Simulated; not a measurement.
**TlOsO2 (element-swapped structure): how the settings move a single-point run**

How sensitive is a single-point run of TlOsO2 (element-swapped structure) to its settings? A reference run comes first, then four runs with altered input.

Program: an electronic-structure code. Level of theory: reference: DFT PBE+U, plane waves, PAW, scalar-relativistic, collinear spin. These are calculated values, not measurements.

## (1) The starting structure

Symmetry: R-3m, No. 166, trigonal system. The conventional cell has a = 5.604 Å, b = 5.604 Å, c = 14.759 Å, α = 90.00°, β = 90.00°, γ = 120.00°. Os (site symmetry 3m) is surrounded by 4 O at 1.72 to 1.89 Å. O (site symmetry -3m) has 2 Os at 1.89 Å as nearest neighbours. O (site symmetry 2/m) is surrounded by 2 Os at 1.72 Å. Tl (site symmetry 3m) has 12 O at 3.30 to 3.49 Å and 4 Tl at 3.47 to 3.66 Å and 4 Os at 3.47 to 3.66 Å as nearest neighbours.

As a file:

```cif
data_structure
_symmetry_space_group_name_H-M 'R-3m:H'
_symmetry_Int_Tables_number 166
_cell_length_a 5.6043
_cell_length_b 5.6043
_cell_length_c 14.7594
_cell_angle_alpha 90.000
_cell_angle_beta 90.000
_cell_angle_gamma 120.000
_cell_volume 401.46
loop_
_atom_site_label
_atom_site_type_symbol
_atom_site_symmetry_multiplicity
_atom_site_Wyckoff_symbol
_atom_site_fract_x
_atom_site_fract_y
_atom_site_fract_z
_atom_site_occupancy
Os1 Os 6 c 0.33333 0.66667 0.03867 1
O1 O 3 b 0.33333 0.66667 0.16667 1
O2 O 9 e 0.50000 0.00000 0.00000 1
Tl1 Tl 6 c 0.00000 0.00000 0.12400 1
```

## (2) Reference

input.yaml

```yaml
crystal:
  lattice:
    - [5.604318, 0.0, 0.0]
    - [-2.802159, 4.853486, 0.0]
    - [0.0, -3.235654, 4.919812]
  atoms:
    - { symbol: Os, position: [0.372, 0.744, 0.116] }
    - { symbol: Os, position: [0.628, 0.256, 0.884] }
    - { symbol: O, position: [0.5, 0.0, 0.5] }
    - { symbol: O, position: [0.5, 0.0, 0.0] }
    - { symbol: O, position: [0.0, 0.5, 0.0] }
    - { symbol: O, position: [0.5, 0.5, 0.0] }
    - { symbol: Tl, position: [0.124, 0.248, 0.372] }
    - { symbol: Tl, position: [0.876, 0.752, 0.628] }
kpoints:
  mp_grid: { grid: [5, 5, 5], shift: [0, 0, 0] }
magnetization:
  spin_polarized: true
scf:
  occupations: { method: methfessel_paxton, width: 0.0805 }
hamiltonian:
  pseudopotentials: { kind: paw }
  xc: pbe
  hubbard:
    projectors: all-electron-ortho-atomic
    sites:
      - { l: d, u_eff: 1.03, site: 0 }
      - { l: d, u_eff: 1.03, site: 1 }
      - { l: p, u_eff: 2.75, site: 2 }
      - { l: p, u_eff: 2.75, site: 3 }
      - { l: p, u_eff: 2.75, site: 4 }
      - { l: p, u_eff: 2.75, site: 5 }
    double_counting: amf
basis:
  ecutwfc: 420
output:
  forces: true
  stress: true
  eigenvalues: true
```

Started as:

```console
$ dft run input.yaml --threads 1 --pin off --max-ram 2560MiB --backend cpu --events-out ev --progress --plain --runs-dir out
```

Output (excerpt; [...] marks lines left out):

```text
Warning: crystal.lattice misses the space group found at crystal.symmetry.tolerance 1.0e-5 in a digit that the deck types, which is why this is a warning: making the lattice exact moves one of its numbers by a whole unit of that number's last typed decimal, or more. The operation that it [...]
Warning: RAYON_NUM_THREADS=1 ignored (pool sized by the plan → 1); use --threads N
Os: projections on atomic orbitals take those of the free atom [Kr 4d10 4f14] 5s2 5p6 5d6 6s2, of charge +0.00 (hamiltonian.pseudopotentials.projection_atoms); the dataset's partial waves leave at most 7.8e-5 of an orbital's norm unspanned inside its sphere
O: projections on atomic orbitals take those of the free atom [He] 2s2 2p4, of charge +0.00 (hamiltonian.pseudopotentials.projection_atoms); the dataset's partial waves leave at most 1.9e-8 of an orbital's norm unspanned inside its sphere
Tl: projections on atomic orbitals take those of the free atom [Xe 4f14] 5d10 6s2 6p1, of charge +0.00 (hamiltonian.pseudopotentials.projection_atoms); the dataset's partial waves leave at most 3.0e-5 of an orbital's norm unspanned inside its sphere
band count auto-derived: 53 (N_el = 82.0; filled up to band 41; 50 by the electrons, moments and atoms)
[...]
Pseudopotentials: kind: paw
Pseudopotential: Os, paw, valence charge 16, recommended cutoff 420 eV (normal), Os.paw
Pseudopotential: O, paw, valence charge 6, recommended cutoff 420 eV (normal), O.paw
Pseudopotential: Tl, paw, valence charge 13, recommended cutoff 420 eV (normal), Tl.paw
Functional definition: PBE
[...]
SCF converged after 16 iterations
Magnetization: 0.0000 μB (41.0000 up, 41.0000 down)
Absolute magnetization: 0.0000 μB (∫|ρ↑−ρ↓|)
Spin contamination: 0.0000 ħ² per cell (⟨S²⟩ above its minimum at these occupations)
Per-site moments (μB) at R_I (Å): [(0.0, 0.7076585959861671), (0.0, 0.7076585959861672), (0.0, 0.7792982208001789), (0.0, 0.7076585959861672), (0.0, 0.7076585959861671), (0.0, 0.7076585959861671), (0.0, 1.3597514613708148), (0.0, 1.3597514613708148)]
Free energy (F): -47915.002426 eV
[...]
E sigma→0 (E₀):  -47915.002455 eV
Entropy (-TS):   0.000115 eV (0.014 meV/atom)
Fermi energy:    12.069774 eV
Step filling:    the computed levels leave a gap of 0.0474 eV = 0.6 smearing widths at the electron count; against every level under it full and every level over it empty, smearing changes F+E_penalty+E_count by +1.239 meV and its σ→0 estimate by +1.210 meV
[...]
DFT+U double counting: amf (around mean field; hamiltonian.hubbard.double_counting)
--- Forces (eV/Å), atoms counted from 1 ---
  atom   1  Os     0.00000000     0.00000184     5.44471152
  atom   2  Os     0.00000000    -0.00000184    -5.44471152
  atom   3  O     -0.00000000    -0.00000000     0.00000000
  atom   4  O      0.00000000     0.00000000     0.00000000
  atom   5  O      0.00000000    -0.00000000     0.00000000
  atom   6  O      0.00000000    -0.00000000     0.00000000
  atom   7  Tl     0.00000000     0.00000008     0.22912626
  atom   8  Tl    -0.00000000    -0.00000008    -0.22912626
[...]
--- Stress (GPa, compression-positive) ---
       42.179480       0.000000       0.000000
       -0.000000      42.179480      -0.000008
        0.000000      -0.000008      19.853567
  P = ⅓ Tr σ = 34.7375 GPa (347.375 kbar)
--- Band table (eV; the first three rows and the last of 38) ---
[...]
Occupation matrices written to <dir>
```

Run time: 12 s. Hardware: 1 thread of Intel Xeon 6975P-C (Granite Rapids), shared host; peak memory 0.68 GiB.

## (3) Variant: occupations.method fermi_dirac, occupations.width 0.2, ecutrho_ratio 8

Changes to input.yaml since step 2:

```diff
@@ -19,3 +19,3 @@
 scf:
-  occupations: { method: methfessel_paxton, width: 0.0805 }
+  occupations: { method: fermi_dirac, width: 0.2 }
 hamiltonian:
@@ -35,2 +35,3 @@
   ecutwfc: 420
+  ecutrho_ratio: 8
 output:
```

Started as:

```console
$ dft run input.yaml --threads 1 --pin off --max-ram 2560MiB --backend cpu --events-out ev --progress --plain --runs-dir out
```

Output (excerpt; [...] marks lines left out):

```text
Warning: crystal.lattice misses the space group found at crystal.symmetry.tolerance 1.0e-5 in a digit that the deck types, which is why this is a warning: making the lattice exact moves one of its numbers by a whole unit of that number's last typed decimal, or more. The operation that it [...]
Warning: RAYON_NUM_THREADS=1 ignored (pool sized by the plan → 1); use --threads N
Os: projections on atomic orbitals take those of the free atom [Kr 4d10 4f14] 5s2 5p6 5d6 6s2, of charge +0.00 (hamiltonian.pseudopotentials.projection_atoms); the dataset's partial waves leave at most 7.8e-5 of an orbital's norm unspanned inside its sphere
O: projections on atomic orbitals take those of the free atom [He] 2s2 2p4, of charge +0.00 (hamiltonian.pseudopotentials.projection_atoms); the dataset's partial waves leave at most 1.9e-8 of an orbital's norm unspanned inside its sphere
[...]
Free energy (F): -47915.302754 eV
[...]
E sigma→0 (E₀):  -47914.991800 eV
Entropy (-TS):   -0.621907 eV (-77.738 meV/atom)
Fermi energy:    12.079820 eV
[...]
DFT+U double counting: amf (around mean field; hamiltonian.hubbard.double_counting)
--- Forces (eV/Å), atoms counted from 1 ---
  atom   1  Os    -0.00000000     0.00000180     5.30144667
  atom   2  Os     0.00000000    -0.00000180    -5.30144667
  atom   3  O     -0.00000000     0.00000000     0.00000000
  atom   4  O     -0.00000000     0.00000000    -0.00000000
  atom   5  O     -0.00000000     0.00000000    -0.00000000
  atom   6  O      0.00000000     0.00000000     0.00000000
  atom   7  Tl     0.00000000     0.00000006     0.17878708
  atom   8  Tl     0.00000000    -0.00000006    -0.17878708
[...]
--- Stress (GPa, compression-positive) ---
       42.616025       0.000000       0.000000
        0.000000      42.616025      -0.000008
       -0.000000      -0.000008      20.048303
  P = ⅓ Tr σ = 35.0935 GPa (350.935 kbar)
--- Band table (eV; the first three rows and the last of 38) ---
[...]
Occupation matrices written to <dir>
```

It took 13 s on 1 thread of Intel Xeon 6975P-C (Granite Rapids), shared host; peak memory 0.81 GiB.

Changing the smearing and numerical grids moves the energy by +1.3 meV/atom (σ→0 values), and the pressure goes from 34.7 to 35.1 GPa and the largest force goes from 5.44 to 5.30 eV/Å.

## (4) Variant: scf.algorithm direct_min

Changes to input.yaml since step 2:

```diff
@@ -20,2 +20,3 @@
   occupations: { method: methfessel_paxton, width: 0.0805 }
+  algorithm: direct_min
 hamiltonian:
@@ -39 +40,5 @@
   eigenvalues: true
+  write_density: true
+  write_potential: true
+  elf: true
+  volumetric_format: npy
```

Started as:

```console
$ dft run input.yaml --threads 1 --pin off --max-ram 2560MiB --backend cpu --events-out ev --progress --plain --runs-dir out
```

Output (excerpt; [...] marks lines left out):

```text
Warning: crystal.lattice misses the space group found at crystal.symmetry.tolerance 1.0e-5 in a digit that the deck types, which is why this is a warning: making the lattice exact moves one of its numbers by a whole unit of that number's last typed decimal, or more. The operation that it [...]
Warning: RAYON_NUM_THREADS=1 ignored (pool sized by the plan → 1); use --threads N
Os: projections on atomic orbitals take those of the free atom [Kr 4d10 4f14] 5s2 5p6 5d6 6s2, of charge +0.00 (hamiltonian.pseudopotentials.projection_atoms); the dataset's partial waves leave at most 7.8e-5 of an orbital's norm unspanned inside its sphere
O: projections on atomic orbitals take those of the free atom [He] 2s2 2p4, of charge +0.00 (hamiltonian.pseudopotentials.projection_atoms); the dataset's partial waves leave at most 1.9e-8 of an orbital's norm unspanned inside its sphere
[...]
Entropy (-TS):   0.000115 eV (0.014 meV/atom)
Fermi energy:    12.069784 eV
Step filling:    the computed levels leave a gap of 0.0474 eV = 0.6 smearing widths at the electron count; against every level under it full and every level over it empty, smearing changes F+E_penalty+E_count by +1.239 meV and its σ→0 estimate by +1.210 meV
[...]
DFT+U double counting: amf (around mean field; hamiltonian.hubbard.double_counting)
--- Forces (eV/Å), atoms counted from 1 ---
  atom   1  Os     0.00000000     0.00000184     5.44472534
  atom   2  Os     0.00000000    -0.00000184    -5.44472534
  atom   3  O      0.00000000     0.00000000     0.00000000
  atom   4  O      0.00000000     0.00000000     0.00000000
  atom   5  O      0.00000000     0.00000000     0.00000000
  atom   6  O      0.00000000     0.00000000     0.00000000
  atom   7  Tl     0.00000000     0.00000008     0.22916016
  atom   8  Tl     0.00000000    -0.00000008    -0.22916016
[...]
--- Stress (GPa, compression-positive) ---
       42.179714       0.000000       0.000000
       -0.000000      42.179714      -0.000008
        0.000000      -0.000008      19.853998
  P = ⅓ Tr σ = 34.7378 GPa (347.378 kbar)
--- Band table (eV; the first three rows and the last of 38) ---
[...]
Occupation matrices written to <dir>
```

It took 56 s on 1 thread of Intel Xeon 6975P-C (Granite Rapids), shared host; peak memory 0.98 GiB.

The changed solver doesn't alter the result here (within 0.5 meV/atom).

## (5) Changed: starting moments

Changes to input.yaml since step 2:

```diff
@@ -6,10 +6,10 @@
   atoms:
-    - { symbol: Os, position: [0.372, 0.744, 0.116] }
-    - { symbol: Os, position: [0.628, 0.256, 0.884] }
-    - { symbol: O, position: [0.5, 0.0, 0.5] }
-    - { symbol: O, position: [0.5, 0.0, 0.0] }
-    - { symbol: O, position: [0.0, 0.5, 0.0] }
-    - { symbol: O, position: [0.5, 0.5, 0.0] }
-    - { symbol: Tl, position: [0.124, 0.248, 0.372] }
-    - { symbol: Tl, position: [0.876, 0.752, 0.628] }
+    - { symbol: Os, position: [0.372, 0.744, 0.116], spin: 0.2 }
+    - { symbol: Os, position: [0.628, 0.256, 0.884], spin: 0.2 }
+    - { symbol: O, position: [0.5, 0.0, 0.5], spin: 0.2 }
+    - { symbol: O, position: [0.5, 0.0, 0.0], spin: 0.2 }
+    - { symbol: O, position: [0.0, 0.5, 0.0], spin: 0.2 }
+    - { symbol: O, position: [0.5, 0.5, 0.0], spin: 0.2 }
+    - { symbol: Tl, position: [0.124, 0.248, 0.372], spin: 0.2 }
+    - { symbol: Tl, position: [0.876, 0.752, 0.628], spin: 0.2 }
 kpoints:
```

Started as:

```console
$ dft run input.yaml --threads 1 --pin off --max-ram 2560MiB --backend cpu --events-out ev --progress --plain --runs-dir out
```

Output (excerpt; [...] marks lines left out):

```text
Warning: crystal.lattice misses the space group found at crystal.symmetry.tolerance 1.0e-5 in a digit that the deck types, which is why this is a warning: making the lattice exact moves one of its numbers by a whole unit of that number's last typed decimal, or more. The operation that it [...]
Warning: RAYON_NUM_THREADS=1 ignored (pool sized by the plan → 1); use --threads N
Os: projections on atomic orbitals take those of the free atom [Kr 4d10 4f14] 5s2 5p6 5d6 6s2, of charge +0.00 (hamiltonian.pseudopotentials.projection_atoms); the dataset's partial waves leave at most 7.8e-5 of an orbital's norm unspanned inside its sphere
O: projections on atomic orbitals take those of the free atom [He] 2s2 2p4, of charge +0.00 (hamiltonian.pseudopotentials.projection_atoms); the dataset's partial waves leave at most 1.9e-8 of an orbital's norm unspanned inside its sphere
Tl: projections on atomic orbitals take those of the free atom [Xe 4f14] 5d10 6s2 6p1, of charge +0.00 (hamiltonian.pseudopotentials.projection_atoms); the dataset's partial waves leave at most 3.0e-5 of an orbital's norm unspanned inside its sphere
[...]
[... 1 set-up line as earlier in the session ...]
[...]
WARN: the starting moments were not kept: the SCF closed with an absolute magnetisation of 2.3e-5 μB, where they sum to 1.6 μB in size (8 sites). That is at most 0.1 of that sum. Measured as dr2_m measures the in/out step, that magnetisation stands 3.9e-11 eV from none, at or under the [...]
Spin contamination: 0.0000 ħ² per cell (⟨S²⟩ above its minimum at these occupations)
[...]
Free energy (F): -47915.002426 eV
[...]
E sigma→0 (E₀):  -47915.002455 eV
Entropy (-TS):   0.000115 eV (0.014 meV/atom)
Fermi energy:    12.069777 eV
Step filling:    the computed levels leave a gap of 0.0474 eV = 0.6 smearing widths at the electron count; against every level under it full and every level over it empty, smearing changes F+E_penalty+E_count by +1.239 meV and its σ→0 estimate by +1.210 meV
[...]
DFT+U double counting: amf (around mean field; hamiltonian.hubbard.double_counting)
--- Forces (eV/Å), atoms counted from 1 ---
  atom   1  Os    -0.00000000     0.00000184     5.44475857
  atom   2  Os     0.00000000    -0.00000184    -5.44475857
  atom   3  O     -0.00000000    -0.00000000     0.00000000
  atom   4  O     -0.00000000     0.00000000     0.00000000
  atom   5  O      0.00000000     0.00000000    -0.00000000
  atom   6  O     -0.00000000     0.00000000     0.00000000
  atom   7  Tl     0.00000000     0.00000008     0.22908826
  atom   8  Tl     0.00000000    -0.00000008    -0.22908826
[...]
--- Stress (GPa, compression-positive) ---
       42.179509       0.000000      -0.000000
        0.000000      42.179509      -0.000008
       -0.000000      -0.000008      19.853433
  P = ⅓ Tr σ = 34.7375 GPa (347.375 kbar)
--- Band table (eV; the first three rows and the last of 38) ---
[...]
Occupation matrices written to <dir>
```

It took 17 s on 1 thread of Intel Xeon 6975P-C (Granite Rapids), shared host; peak memory 0.66 GiB.


## (6) Changed: occupations.width 0.01

Changes to input.yaml since step 2:

```diff
@@ -19,3 +19,3 @@
 scf:
-  occupations: { method: methfessel_paxton, width: 0.0805 }
+  occupations: { method: methfessel_paxton, width: 0.01 }
 hamiltonian:
```

Started as:

```console
$ dft run input.yaml --threads 1 --pin off --max-ram 2560MiB --backend cpu --events-out ev --progress --plain --runs-dir out
```

Output (excerpt; [...] marks lines left out):

```text
Warning: crystal.lattice misses the space group found at crystal.symmetry.tolerance 1.0e-5 in a digit that the deck types, which is why this is a warning: making the lattice exact moves one of its numbers by a whole unit of that number's last typed decimal, or more. The operation that it [...]
Warning: RAYON_NUM_THREADS=1 ignored (pool sized by the plan → 1); use --threads N
Os: projections on atomic orbitals take those of the free atom [Kr 4d10 4f14] 5s2 5p6 5d6 6s2, of charge +0.00 (hamiltonian.pseudopotentials.projection_atoms); the dataset's partial waves leave at most 7.8e-5 of an orbital's norm unspanned inside its sphere
O: projections on atomic orbitals take those of the free atom [He] 2s2 2p4, of charge +0.00 (hamiltonian.pseudopotentials.projection_atoms); the dataset's partial waves leave at most 1.9e-8 of an orbital's norm unspanned inside its sphere
[...]
Entropy (-TS):   0.000023 eV (0.003 meV/atom)
Fermi energy:    12.061492 eV
Step filling:    the computed levels leave a gap of 0.0448 eV = 4.5 smearing widths at the electron count; against every level under it full and every level over it empty, smearing changes F+E_penalty+E_count by +2.12e-3 meV and its σ→0 estimate by -3.55e-3 meV
[...]
DFT+U double counting: amf (around mean field; hamiltonian.hubbard.double_counting)
--- Forces (eV/Å), atoms counted from 1 ---
  atom   1  Os     0.00000000     0.00000184     5.44345935
  atom   2  Os     0.00000000    -0.00000184    -5.44345935
  atom   3  O      0.00000000    -0.00000000     0.00000000
  atom   4  O     -0.00000000     0.00000000     0.00000000
  atom   5  O      0.00000000     0.00000000     0.00000000
  atom   6  O      0.00000000     0.00000000     0.00000000
  atom   7  Tl     0.00000000     0.00000008     0.23749515
  atom   8  Tl    -0.00000000    -0.00000008    -0.23749515
[...]
--- Stress (GPa, compression-positive) ---
       42.175961      -0.000000       0.000000
        0.000000      42.175961      -0.000008
        0.000000      -0.000008      19.927731
  P = ⅓ Tr σ = 34.7599 GPa (347.599 kbar)
--- Band table (eV; the first three rows and the last of 38) ---
[...]
Occupation matrices written to <dir>
```

Wall time 12 s (1 thread of Intel Xeon 6975P-C (Granite Rapids), shared host); peak memory 0.68 GiB.

Changing the smearing hardly moves the energy: -0.1 meV/atom. Cost: 15 SCF cycles against 16.

## (7) All runs together

```tsv
run	ending	energy change	pressure (GPa)	gap (eV)	force (eV/Å)	cycles	time
reference	converged	0	34.7	0.00	5.44	16	12 s
1: occupations.method fermi_dirac, occupations.width 0.2, ecutrho_ratio 8	converged	+1.3 meV/atom (σ→0)	35.1	0.00	5.30	15	13 s
2: scf.algorithm direct_min	converged	0.0 meV/atom	34.7	0.00	5.44	14	56 s
3: starting moments	converged	0.0 meV/atom	34.7	0.00	5.44	17	17 s
4: occupations.width 0.01	converged	-0.1 meV/atom (σ→0)	34.8	0.00	5.44	15	12 s
```

Times don't compare one to one where runs were asked for different outputs or read a saved state (see the inputs); cycles may leave out searches for a lower state.

Residual by cycle in the longest SCF loop of each run; runs are numbered as in the table. The quantity is the density residual dr2, in eV.

```tsv
cycle	reference	run 1	run 2	run 3	run 4
1	43.4	42.6	42.9	43.2	43.3
2	14.8	15	5.62	15	4.95
4	1.02	0.912	0.181	0.759	0.724
5	0.514	0.483	0.00202	0.0749	0.322
7	0.0288	0.0381	8.6e-7	0.0228	0.0344
8	0.00814	0.00529	2.8e-8	0.00566	0.00991
10	6.9e-4	3.5e-4	3.5e-5	4.2e-4	4.6e-4
11	2.7e-4	1.7e-4	4.9e-6	1.3e-4	1.3e-5
13	9.5e-6	3.4e-6	1.4e-7	3.5e-6	5.3e-7
14	8.0e-7	5.2e-7	4.4e-8	3.3e-7	7.4e-7
16	1.0e-8	-	-	2.7e-9	-
17	-	-	-	7.6e-10	-
```

The structure is not at rest: the sound run finds 35 GPa, so these are no properties of the relaxed crystal. 

The reference is no final answer either: its mesh is coarse for a cell with so small a gap or none; the structure is made up and not relaxed.
